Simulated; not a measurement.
# TaWI: a trial structure relaxed, part 2 of 2

The task: take a trial cell of TaWI to zero force and stress.

DFT PBE, scalar-relativistic, plane waves, PAW. Earlier steps stand in the parts before.

**4. Another rough relaxation**

The end of the coarse run is made exact in the group found at a tolerance of 0.06 Å and reduced to its primitive cell.

Input file input.yaml:

```yaml
crystal:
  lattice:
    - [3.707170448, 0.0, 0.0]
    - [0.0, 3.707170448, 0.0]
    - [0.0, 0.0, 5.6488129918]
  atoms:
    - { symbol: Ta, position: [0.5, 0.5, 0.0] }
    - { symbol: W, position: [0.0, 0.0, 0.0] }
    - { symbol: I, position: [0.0, 0.0, 0.5] }
basis:
  ecutwfc: 420
kpoints:
  mp_grid: { grid: [6, 6, 4] }
hamiltonian:
  xc: pbe
scf:
  occupations: { method: gaussian, width: 0.1 }
  lower_state_search: "off"
output:
  forces: true
  stress: true
  eigenvalues: true
relax:
  adjacent_minimum: "off"
  f_tol: 0.04
  max_steps: 70
  cell: { stress_tol: 0.4 }
```

Command:

```
dft run input.yaml --threads 1 --pin off --max-ram 2048MiB --backend cpu --events-out ev --progress --plain --runs-dir out
```

The log of the run, cut to the lines that bear on the results:

```text
Warning: RAYON_NUM_THREADS=1 ignored (pool sized by the plan → 1); use --threads N
[...]
Pseudopotentials: kind: paw
Pseudopotential: Ta, paw, valence charge 13, recommended cutoff 420 eV (normal), Ta.paw
Pseudopotential: W, paw, valence charge 14, recommended cutoff 420 eV (normal), W.paw
Pseudopotential: I, paw, valence charge 17, recommended cutoff 420 eV (normal), I.paw
Functional definition: PBE
[...]
Crystal: 3 atoms, lattice volume = 77.632 Å³
Basis set: ecut = 420 eV, 1523 PW (Γ), exchange–correlation on 50×50×80 points (8 copies of the dense FFT grid, shifted against one another)
Bands: 27, of which v1, the nominal top of the filled ones, is band 22 counted from 1 (21 counted from 0)
Symmetry: 16 space group operations
Space group: P4/mmm (ITA 123), of the structure as read, at distance tolerance 4.3e-5 Å
k-points: 30 of 144
[...]
  atom   2  W      0.00000000     0.00000000     0.00000000
  atom   3  I      0.00000000     0.00000000     0.00000000
[...]
--- Stress (GPa, compression-positive) ---
        0.389163       0.000000       0.000000
        0.000000       0.389163       0.000000
        0.000000       0.000000      -0.011265
  P = ⅓ Tr σ = 0.2557 GPa (2.557 kbar)
--- Band table (eV; the first three rows and the last of 30) ---
[... band rows left out ...]
[...]
--- Relaxed structure (2 steps of the walk, 2 accepted, 1 SCFs on fresh bases) ---
  F+E_penalty+E_count = -27825.78817842 eV   max|allowed force component| = 6.278e-30 eV/Å   (the final SCF, on the basis selected at the relaxed cell)
  cell:  # Å, volume = 77.0259 Å³
    - [3.701261802897469, 4.1841663906616207e-35, 0.0]
    - [4.1841663906616207e-35, 3.701261802897469, 0.0]
    - [0.0, 0.0, 5.6225965024192]
  atoms:
    - { symbol: Ta, position: [0.5, 0.5, 0.0] }
    - { symbol: W, position: [-1.7249515117178248e-36, -1.0146773598340144e-37, 0.0] }
    - { symbol: I, position: [-1.5220160397510216e-36, -1.0146773598340144e-37, 0.49999999999999994] }
```

Run time: 21 s. Hardware: 1 thread of Arm Neoverse N1, shared host; peak memory 0.39 GiB.

The steps of the relaxation:

| step | E - E(step 1) (eV/cell) | largest force component (eV/Å) | pressure (GPa) | volume (Å³) |
| --- | --- | --- | --- | --- |
| 1 | 0.0000 | 0.0000 | -0.38 | 77.63 |
| 2 | -0.0008 | 0.0000 | 0.26 | 77.03 |
| 3 | -0.0007 | 0.0000 | 0.26 | 77.03 |

Step 1 is the start. Step 3 repeats the geometry before it on a plane-wave basis chosen anew for that cell, so its energy need not be comparable with the rows above.

|  | before | after | change |
| --- | --- | --- | --- |
| a (Å) | 3.707 | 3.701 | -0.2 % |
| b (Å) | 3.707 | 3.701 | -0.2 % |
| c (Å) | 5.649 | 5.623 | -0.5 % |
| volume (Å³/atom) | 25.88 | 25.68 | -0.8 % |
| shortest distance (Å) | 2.621 | 2.617 | -0.2 % |
| space group (0.01 Å) | P4/mmm | P4/mmm | same |

Forces and stress were held to the start's 16 operations: a distortion of lower symmetry was not tested.

**5. Full relaxation**

The end of the coarse run is made exact in the group found at a tolerance of 0.06 Å and reduced to its primitive cell.

Input file input.yaml:

```yaml
crystal:
  lattice:
    - [3.7012618029, 0.0, 0.0]
    - [0.0, 3.7012618029, 0.0]
    - [0.0, 0.0, 5.6225965024]
  atoms:
    - { symbol: Ta, position: [0.5, 0.5, 0.0] }
    - { symbol: W, position: [0.0, 0.0, 0.0] }
    - { symbol: I, position: [0.0, 0.0, 0.5] }
basis:
  ecutwfc: 420
kpoints:
  mp_grid: { grid: [12, 12, 8] }
hamiltonian:
  xc: pbe
scf:
  occupations: { method: gaussian, width: 0.1 }
output:
  forces: true
  stress: true
  eigenvalues: true
relax:
  adjacent_minimum: "off"
  f_tol: 0.01
  max_steps: 80
  cell: { stress_tol: 0.05 }
```

Command:

```
dft run input.yaml --threads 1 --pin off --max-ram 2048MiB --backend cpu --events-out ev --progress --plain --runs-dir out
```

The log of the run:

```text
Warning: RAYON_NUM_THREADS=1 ignored (pool sized by the plan → 1); use --threads N
Engine: dft, aarch64-unknown-linux-gnu
Pseudopotentials: kind: paw
Pseudopotential: Ta, paw, valence charge 13, recommended cutoff 420 eV (normal), Ta.paw
Pseudopotential: W, paw, valence charge 14, recommended cutoff 420 eV (normal), W.paw
Pseudopotential: I, paw, valence charge 17, recommended cutoff 420 eV (normal), I.paw
Functional definition: PBE
  parameter kappa = 0.804
  parameter beta = 0.06672455060314922
  exchange = pbe_x(kappa = kappa, mu = beta*pi^2/3)
  correlation = pbe_c(beta = beta)
Crystal: 3 atoms, lattice volume = 77.026 Å³
Basis set: ecut = 420 eV, 1523 PW (Γ), exchange–correlation on 50×50×80 points (8 copies of the dense FFT grid, shifted against one another)
Bands: 27, of which v1, the nominal top of the filled ones, is band 22 counted from 1 (21 counted from 0)
Symmetry: 16 space group operations
Space group: P4/mmm (ITA 123), of the structure as read, at distance tolerance 4.3e-5 Å
k-points: 140 of 1152
Non-local potential: Ta, projectors of the file, l = 0: 3, l = 1: 2, l = 2: 2, l = 3: 1
Non-local potential: W, projectors of the file, l = 0: 3, l = 1: 2, l = 2: 2, l = 3: 1
Non-local potential: I, projectors of the file, l = 0: 2, l = 1: 2, l = 2: 2, l = 3: 2
PAW form: soft (Blöchl's): semilocal exchange-correlation on the pseudo side does not see the compensation charge
PAW one-centre angular grid: Ta, 590 points (default); XC on 64 Gauss nodes
PAW one-centre angular grid: W, 590 points (default); XC on 64 Gauss nodes
PAW one-centre angular grid: I, 590 points (default); XC on 64 Gauss nodes
Initial density: superposition of atomic densities (neutral atoms: chi_scale 0, normalization atom), corrected by the library's trained network
Initial wavefunctions: pseudopotential atomic-orbital guess
Functional: x = pbe(κ = 0.804, μ = 0.2195149727645171), c = pbe(β = 0.06672455060314922)
SCF iter   1: F=—  HF=-27825.824951 eV  |F-HF|=—  |Δ(HF+E_count)|=         —  Δρ=1.56e-2  dr2=4.14e-1  ethr=1.77e-3  ⟨swp⟩=6.1  Hψ=17409  notcnv=0
preconditioner: auto → LDOS  [metal: Δε(μ)=0.008 eV  Ē_g=5.770 eV  σ=0.100 eV  W_gap=0.04  n_scr=20 (ndim 8)  ℏωp=18.0 eV  f_vac=0.014  D(μ)=3.48/eV (n_scr^D=36)  β→1.0]
SCF iter   2: F=—  HF=-27825.779552 eV  |F-HF|=—  |Δ(HF+E_count)|=   4.54e-2  Δρ=8.70e-3  dr2=6.10e-2  ethr=9.40e-4  ⟨swp⟩=2.0  Hψ=5610  notcnv=0  defer=31
SCF iter   3: F=—  HF=-27825.772613 eV  |F-HF|=—  |Δ(HF+E_count)|=   6.94e-3  Δρ=2.09e-3  dr2=6.88e-3  ethr=1.39e-4  ⟨swp⟩=2.1  Hψ=4939  notcnv=0  defer=31
SCF iter   4: F=—  HF=-27825.771892 eV  |F-HF|=—  |Δ(HF+E_count)|=   7.21e-4  Δρ=5.14e-4  dr2=5.04e-4  ethr=1.56e-5  ⟨swp⟩=1.6  Hψ=3882  notcnv=0  defer=31
SCF iter   5: F=—  HF=-27825.771872 eV  |F-HF|=—  |Δ(HF+E_count)|=   2.00e-5  Δρ=8.25e-5  dr2=7.92e-6  ethr=1.15e-6  ⟨swp⟩=2.0  Hψ=4937  notcnv=0  defer=31
SCF iter   6: F=—  HF=-27825.771853 eV  |F-HF|=—  |Δ(HF+E_count)|=   1.91e-5  Δρ=1.88e-5  dr2=4.49e-7  ethr=1.80e-8  ⟨swp⟩=2.0  Hψ=5711  notcnv=0  defer=30
SCF iter   7: F=-27825.771853 eV  HF=-27825.771853 eV  |F-HF|=1.51e-8  |Δ(HF+E_count)|=   1.36e-7  Δρ=5.60e-6  dr2=2.94e-8  ethr=2.27e-10  ⟨swp⟩=7.5  Hψ=16431  notcnv=0
SCF 1 converged in 7 iterations: F = -27825.771853 eV  dr2 = 2.94e-8
relax step   1: F+E_penalty+E_count = -27825.77185290 eV  Δ(F+E_penalty+E_count) = +0.000e0 eV  max|allowed force component| = 2.761e-30 eV/Å  Δτ_max = 0.0000 Å  P = +0.603 GPa  Ω = 77.026 Å³  (7 SCF iters, dr2 threshold 1.00e-7 eV, accepted)
Crystal: 3 atoms, lattice volume = 78.101 Å³
Basis set: ecut = 420 eV, 1539 PW (Γ), exchange–correlation on 50×50×80 points (8 copies of the dense FFT grid, shifted against one another)
Initial density: handed on by an earlier stage of this run
Initial wavefunctions: those handed on with the density
iter 1 solved again at ethr=2.10e-5 eV; its pass at ethr=3.10e-3 eV (dr2=9.26e-3 eV) is discarded
SCF iter   1: F=—  HF=-27825.773226 eV  |F-HF|=—  |Δ(HF+E_count)|=         —  Δρ=1.67e-3  dr2=9.32e-3  ethr=2.10e-5  ⟨swp⟩=1.6  Hψ=20819  notcnv=0
preconditioner: auto → LDOS  [metal: Δε(μ)=0.012 eV  Ē_g=5.736 eV  σ=0.100 eV  W_gap=0.07  n_scr=20 (ndim 8)  ℏωp=17.8 eV  f_vac=0.017  D(μ)=4.15/eV (n_scr^D=36)  β→1.0]
SCF iter   2: F=—  HF=-27825.771486 eV  |F-HF|=—  |Δ(HF+E_count)|=   1.74e-3  Δρ=1.07e-3  dr2=9.84e-4  ethr=2.10e-5  ⟨swp⟩=2.0  Hψ=4501  notcnv=0
SCF iter   3: F=—  HF=-27825.771353 eV  |F-HF|=—  |Δ(HF+E_count)|=   1.33e-4  Δρ=4.46e-4  dr2=3.39e-4  ethr=2.24e-6  ⟨swp⟩=2.0  Hψ=6685  notcnv=0
SCF iter   4: F=—  HF=-27825.771272 eV  |F-HF|=—  |Δ(HF+E_count)|=   8.08e-5  Δρ=6.73e-5  dr2=3.85e-6  ethr=7.71e-7  ⟨swp⟩=2.0  Hψ=4580  notcnv=0
SCF iter   5: F=—  HF=-27825.771269 eV  |F-HF|=—  |Δ(HF+E_count)|=   3.13e-6  Δρ=2.05e-5  dr2=4.04e-7  ethr=6.82e-10  ⟨swp⟩=7.8  Hψ=18684  notcnv=0
SCF iter   6: F=-27825.771269 eV  HF=-27825.771269 eV  |F-HF|=6.66e-9  |Δ(HF+E_count)|=   9.61e-8  Δρ=4.23e-6  dr2=1.71e-8  ethr=6.82e-10  ⟨swp⟩=5.2  Hψ=14237  notcnv=0
SCF 2 converged in 6 iterations: F = -27825.771269 eV  dr2 = 1.71e-8
relax step   2: F+E_penalty+E_count = -27825.77126904 eV  Δ(F+E_penalty+E_count) = +5.839e-4 eV  max|allowed force component| = 7.018e-30 eV/Å  Δτ_max = 0.0000 Å  P = -1.004 GPa  Ω = 78.101 Å³  energy of the carried Pulay correction = -2.258e-4 eV  (6 SCF iters, dr2 threshold 3.00e-7 eV, rejected (line search))
Crystal: 3 atoms, lattice volume = 77.253 Å³
Basis set: ecut = 420 eV, 1507 PW (Γ), exchange–correlation on 50×50×80 points (8 copies of the dense FFT grid, shifted against one another)
iter 1 solved again at ethr=1.79e-5 eV; its pass at ethr=3.10e-3 eV (dr2=7.89e-3 eV) is discarded
SCF iter   1: F=—  HF=-27825.775904 eV  |F-HF|=—  |Δ(HF+E_count)|=         —  Δρ=1.46e-3  dr2=8.23e-3  ethr=1.79e-5  ⟨swp⟩=2.1  Hψ=19402  notcnv=0
preconditioner: auto → LDOS  [metal: Δε(μ)=0.002 eV  Ē_g=5.746 eV  σ=0.100 eV  W_gap=0.01  n_scr=20 (ndim 8)  ℏωp=17.9 eV  f_vac=0.015  D(μ)=3.89/eV (n_scr^D=36)  β→1.0]
SCF iter   2: F=—  HF=-27825.774327 eV  |F-HF|=—  |Δ(HF+E_count)|=   1.58e-3  Δρ=8.16e-4  dr2=6.85e-4  ethr=1.79e-5  ⟨swp⟩=1.9  Hψ=4436  notcnv=0
SCF iter   3: F=—  HF=-27825.774243 eV  |F-HF|=—  |Δ(HF+E_count)|=   8.45e-5  Δρ=4.17e-4  dr2=2.64e-4  ethr=1.56e-6  ⟨swp⟩=2.1  Hψ=5904  notcnv=0
SCF iter   4: F=—  HF=-27825.774178 eV  |F-HF|=—  |Δ(HF+E_count)|=   6.50e-5  Δρ=6.01e-5  dr2=2.76e-6  ethr=5.99e-7  ⟨swp⟩=2.0  Hψ=4685  notcnv=0
SCF iter   5: F=—  HF=-27825.774167 eV  |F-HF|=—  |Δ(HF+E_count)|=   1.04e-5  Δρ=1.58e-5  dr2=1.81e-7  ethr=6.27e-9  ⟨swp⟩=2.0  Hψ=6002  notcnv=0
SCF iter   6: F=—  HF=-27825.774167 eV  |F-HF|=—  |Δ(HF+E_count)|=   4.54e-8  Δρ=3.68e-6  dr2=1.22e-8  ethr=4.12e-10  ⟨swp⟩=2.1  Hψ=6006  notcnv=0
SCF iter   7: F=—  HF=-27825.774167 eV  |F-HF|=—  |Δ(HF+E_count)|=  1.16e-10  Δρ=5.02e-7  dr2=1.53e-10  ethr=2.76e-11  ⟨swp⟩=2.0  Hψ=5744  notcnv=0
SCF iter   8: F=-27825.774167 eV  HF=-27825.774167 eV  |F-HF|=1.46e-11  |Δ(HF+E_count)|=  7.64e-11  Δρ=1.56e-7  dr2=2.23e-11  ethr=1.00e-12  ⟨swp⟩=6.6  Hψ=18887  notcnv=0
the search or the solves at the SCF's close seem to have found levels that the self-consistency loop had missed (the run counts 2). By its estimate they hold under 1e-12 electrons; where the run keeps them, the occupations were computed again with them
SCF 3 converged in 8 iterations: F = -27825.774167 eV  dr2 = 2.23e-11
relax step   3: F+E_penalty+E_count = -27825.77416733 eV  Δ(F+E_penalty+E_count) = -2.314e-3 eV  max|allowed force component| = 2.202e-30 eV/Å  Δτ_max = 0.0000 Å  P = +0.087 GPa  Ω = 77.253 Å³  energy of the carried Pulay correction = -4.491e-5 eV  (8 SCF iters, accepted)
Crystal: 3 atoms, lattice volume = 77.298 Å³
iter 1 solved again at ethr=1.65e-8 eV; its pass at ethr=3.10e-3 eV (dr2=7.27e-6 eV) is discarded
SCF iter   1: F=—  HF=-27825.774219 eV  |F-HF|=—  |Δ(HF+E_count)|=         —  Δρ=8.47e-5  dr2=9.44e-6  ethr=1.65e-8  ⟨swp⟩=3.0  Hψ=21924  notcnv=0
preconditioner: auto → LDOS  [metal: Δε(μ)=0.005 eV  Ē_g=5.766 eV  σ=0.100 eV  W_gap=0.03  n_scr=20 (ndim 8)  ℏωp=17.9 eV  f_vac=0.015  D(μ)=4.01/eV (n_scr^D=36)  β→1.0]
SCF iter   2: F=—  HF=-27825.774202 eV  |F-HF|=—  |Δ(HF+E_count)|=   1.69e-5  Δρ=4.97e-5  dr2=1.61e-6  ethr=1.65e-8  ⟨swp⟩=2.2  Hψ=5759  notcnv=0
SCF iter   3: F=—  HF=-27825.774202 eV  |F-HF|=—  |Δ(HF+E_count)|=   3.24e-7  Δρ=9.14e-6  dr2=1.62e-7  ethr=3.65e-9  ⟨swp⟩=2.2  Hψ=6329  notcnv=0
SCF iter   4: F=-27825.774202 eV  HF=-27825.774202 eV  |F-HF|=1.15e-8  |Δ(HF+E_count)|=   2.21e-8  Δρ=2.72e-6  dr2=1.53e-8  ethr=1.25e-10  ⟨swp⟩=4.5  Hψ=13317  notcnv=0
SCF 4 converged in 4 iterations: F = -27825.774202 eV  dr2 = 1.53e-8
relax step   4: F+E_penalty+E_count = -27825.77420213 eV  Δ(F+E_penalty+E_count) = -3.480e-5 eV  max|allowed force component| = 2.136e-30 eV/Å  Δτ_max = 0.0000 Å  P = -0.001 GPa  Ω = 77.298 Å³  energy of the carried Pulay correction = -5.414e-5 eV  (4 SCF iters, dr2 threshold 5.52e-8 eV, accepted)
Initial wavefunctions: pseudopotential atomic-orbital guess (no wavefunctions were taken with the density)
iter 1 solved again at ethr=7.56e-8 eV; its pass at ethr=3.10e-3 eV (dr2=3.33e-5 eV) is discarded
SCF iter   1: F=—  HF=-27825.774136 eV  |F-HF|=—  |Δ(HF+E_count)|=         —  Δρ=1.05e-4  dr2=1.97e-7  ethr=7.56e-8  ⟨swp⟩=3.2  Hψ=27922  notcnv=0
preconditioner: auto → LDOS  [metal: Δε(μ)=0.005 eV  Ē_g=5.766 eV  σ=0.100 eV  W_gap=0.03  n_scr=20 (ndim 8)  ℏωp=17.9 eV  f_vac=0.016  D(μ)=4.00/eV (n_scr^D=36)  β→1.0]
SCF iter   2: F=—  HF=-27825.774261 eV  |F-HF|=—  |Δ(HF+E_count)|=   1.24e-4  Δρ=2.42e-6  dr2=7.65e-9  ethr=4.48e-10  ⟨swp⟩=2.2  Hψ=6724  notcnv=0
SCF iter   3: F=—  HF=-27825.774261 eV  |F-HF|=—  |Δ(HF+E_count)|=   3.58e-9  Δρ=1.10e-6  dr2=1.07e-9  ethr=1.74e-11  ⟨swp⟩=2.8  Hψ=7143  notcnv=0
SCF iter   4: F=—  HF=-27825.774261 eV  |F-HF|=—  |Δ(HF+E_count)|=  1.49e-10  Δρ=5.36e-7  dr2=3.56e-10  ethr=2.43e-12  ⟨swp⟩=2.0  Hψ=6597  notcnv=0
SCF iter   5: F=-27825.774261 eV  HF=-27825.774261 eV  |F-HF|=7.28e-12  |Δ(HF+E_count)|=  6.91e-11  Δρ=6.47e-8  dr2=4.41e-12  ethr=1.00e-12  ⟨swp⟩=5.6  Hψ=20722  notcnv=0
SCF 5 converged in 5 iterations: F = -27825.774261 eV  dr2 = 4.41e-12
relax step   5: F+E_penalty+E_count = -27825.77426053 eV  Δ(F+E_penalty+E_count) = -5.839e-5 eV  max|allowed force component| = 2.104e-30 eV/Å  Δτ_max = 0.0000 Å  P = -0.001 GPa  Ω = 77.298 Å³  stress off target by 4.81e-3 GPa  SCF on the basis re-selected at this cell (its energy is not comparable with the rows above)  (5 SCF iters)
basis re-selected at this cell: Δ(F+E_penalty+E_count) = -5.839e-5 eV, ΔP = -0.000 GPa vs the last step (what re-selecting the basis moved, of the pressure what is left beyond the Pulay correction that the steps carried, after the strain that the cell walked since its last selection, with what the two solves' SCF thresholds leave and, on support functions, any second-order correction that the steps lacked; it is no measure of the basis error at this ecutwfc). This SCF's stress stands 4.81e-3 GPa from its target on what of the cell is left free (relax.cell.stress_tol is 5.00e-2 GPa) and its largest allowed force component is 2.10e-30 eV/Å (relax.f_tol is 1.00e-2 eV/Å): within both
SCF converged after 5 iterations
Free energy (F): -27825.774261 eV
Harris-Foulkes:  -27825.774261 eV  (|F-HF|=7.28e-12)
Internal energy: -27825.754261 eV  (E = F + TS)
E sigma→0 (E₀):  -27825.764261 eV
Entropy (-TS):   -0.019999 eV (-6.666 meV/atom)
Fermi energy:    12.814760 eV
--- Per-component energies (eV) ---
  E_band       = -688.236558
  E_kinetic    = 1002.655649
  E_local      = -3634.404563  (includes V_loc(G=0)·N_el)
  E_nonlocal   = -71.589111
  E_hartree    = 1618.220911
  E_xc         = -610.000218
  E_vxc        = -567.027766  (∫ρ·V_xc dr)
  E_paw        = -21775.697029  (= ΣΔE_a)
  E_vpaw       = -654.312672  (= ΣTr[D̂ρ^β])
  E_aug_tail   = 0.000080  (compensation charges beyond the density's cutoff)
  E_ewald      = -4354.939979
  E_smearing   = -0.019999  (= −TS)
  E_closure    = -0.000000  (closes the sum)
  Σ components = -27825.774261   (vs F -27825.774261, Δ=0.00e0)
--- Forces (eV/Å), atoms counted from 1 ---
  atom   1  Ta     0.00000000     0.00000000     0.00000000
  atom   2  W     -0.00000000     0.00000000     0.00000000
  atom   3  I      0.00000000     0.00000000     0.00000000
  max |Σ_I F_I| component: 3.16e-30 eV/Å
--- Stress (GPa, compression-positive) ---
        0.000230       0.000000       0.000000
        0.000000       0.000230       0.000000
        0.000000       0.000000      -0.004806
  P = ⅓ Tr σ = -0.0014 GPa (-0.014 kbar)
--- Band table (eV; the first three rows and the last of 140) ---
  k-point 0: bands = ["-60.6928", "-55.3663", "-33.3010", "-33.2449", "-33.2449", "-33.1453", "-33.1405", "-25.2165", "-25.0235", "-25.0235", "-22.1530", "-21.6198", "-21.6198", "-1.4726", "6.8217", "7.8130", "8.3764", "9.4879", "10.9737", "10.9737", "11.4132", "11.4132", "12.2564", "13.4379", "16.1671", "16.1671", "17.7106"]
  k-point 1: bands = ["-60.6928", "-55.3663", "-33.3012", "-33.2449", "-33.2449", "-33.1453", "-33.1405", "-25.2160", "-25.0235", "-25.0235", "-22.1530", "-21.6198", "-21.6198", "-1.4381", "6.4907", "7.9330", "8.3786", "9.4880", "10.6455", "10.6455", "11.8270", "11.8270", "12.5176", "13.6343", "16.1657", "16.1657", "17.2864"]
  k-point 2: bands = ["-60.6928", "-55.3663", "-33.3019", "-33.2449", "-33.2449", "-33.1453", "-33.1405", "-25.2147", "-25.0234", "-25.0234", "-22.1531", "-21.6198", "-21.6198", "-1.3516", "5.8959", "8.0688", "8.3838", "9.4884", "10.2836", "10.2836", "12.4133", "12.4133", "13.0151", "14.2498", "16.1655", "16.1655", "16.6380"]
  k-point 139: bands = ["-60.6893", "-55.3668", "-33.3008", "-33.2457", "-33.2457", "-33.1422", "-33.1393", "-25.1989", "-25.1185", "-25.1185", "-22.1541", "-21.5931", "-21.5931", "-0.2493", "7.1226", "7.6450", "7.6450", "9.6868", "9.9957", "11.6033", "11.6033", "13.3108", "13.7256", "13.7256", "14.4547", "14.8328", "15.3387"]
--- Relaxed structure (4 steps of the walk, 3 accepted, 1 SCFs on fresh bases) ---
  F+E_penalty+E_count = -27825.77426053 eV   max|allowed force component| = 2.104e-30 eV/Å   (the final SCF, on the basis selected at the relaxed cell)
  cell:  # Å, volume = 77.2979 Å³
    - [3.715972946201615, -8.376863763298555e-35, 0.0]
    - [-8.376863763298555e-35, 3.715972946201615, 0.0]
    - [0.0, 0.0, 5.597868218836953]
  atoms:
    - { symbol: Ta, position: [0.5, 0.5, 0.0] }
    - { symbol: W, position: [-3.665551016983038e-38, -3.30825904059841e-39, 0.0] }
    - { symbol: I, position: [6.418022538760917e-39, 6.61651808119682e-41, 0.5] }
```

Run time: 2.5 min. Hardware: 1 thread of Arm Neoverse N1, shared host; peak memory 0.54 GiB.

Relaxation path:

| step | E - E(step 1) (eV/cell) | largest force component (eV/Å) | pressure (GPa) | volume (Å³) |
| --- | --- | --- | --- | --- |
| 1 | 0.0000 | 0.0000 | 0.60 | 77.03 |
| 2 | 0.0006 | 0.0000 | -1.00 | 78.10 |
| 3 | -0.0023 | 0.0000 | 0.09 | 77.25 |
| 4 | -0.0023 | 0.0000 | 0.00 | 77.30 |
| 5 | -0.0024 | 0.0000 | 0.00 | 77.30 |

Step 1 is the start. Step 5 repeats the geometry before it on a plane-wave basis chosen anew for that cell, so its energy need not be comparable with the rows above. Step 2 was tried and not accepted.

|  | before | after | change |
| --- | --- | --- | --- |
| a (Å) | 3.701 | 3.716 | +0.4 % |
| b (Å) | 3.701 | 3.716 | +0.4 % |
| c (Å) | 5.623 | 5.598 | -0.4 % |
| volume (Å³/atom) | 25.68 | 25.77 | +0.4 % |
| shortest distance (Å) | 2.617 | 2.628 | +0.4 % |
| space group (0.01 Å) | P4/mmm | P4/mmm | same |

The run keeps the 16 symmetry operations of the start, so it could not have lowered the symmetry.

**6. Results**

What follows sums up all 2 parts. Changes of volume or cell count from the first structure of part 1.

```
                              quantity                                                                      value
symmetry at the end (tolerance 0.05 Å)                                               space group P4/mmm (No. 123)
                     conventional cell  a = 3.716 Å, b = 3.716 Å, c = 5.598 Å, α = 90.00°, β = 90.00°, γ = 90.00°
                                volume                                                              25.77 Å³/atom
              energy over the elements                                                              +1.41 eV/atom
                       gap on the mesh                                                               none (metal)
```

The space group P4/mmm (No. 123) is kept, and the volume per atom shrinks by 17.4 % from the first guess. The formation energy is positive, so the separate elements lie lower. No finished test with a distortion of lower symmetry is shown, so the end may be a saddle point. The runs treat I, Ta, W without spin-orbit coupling.
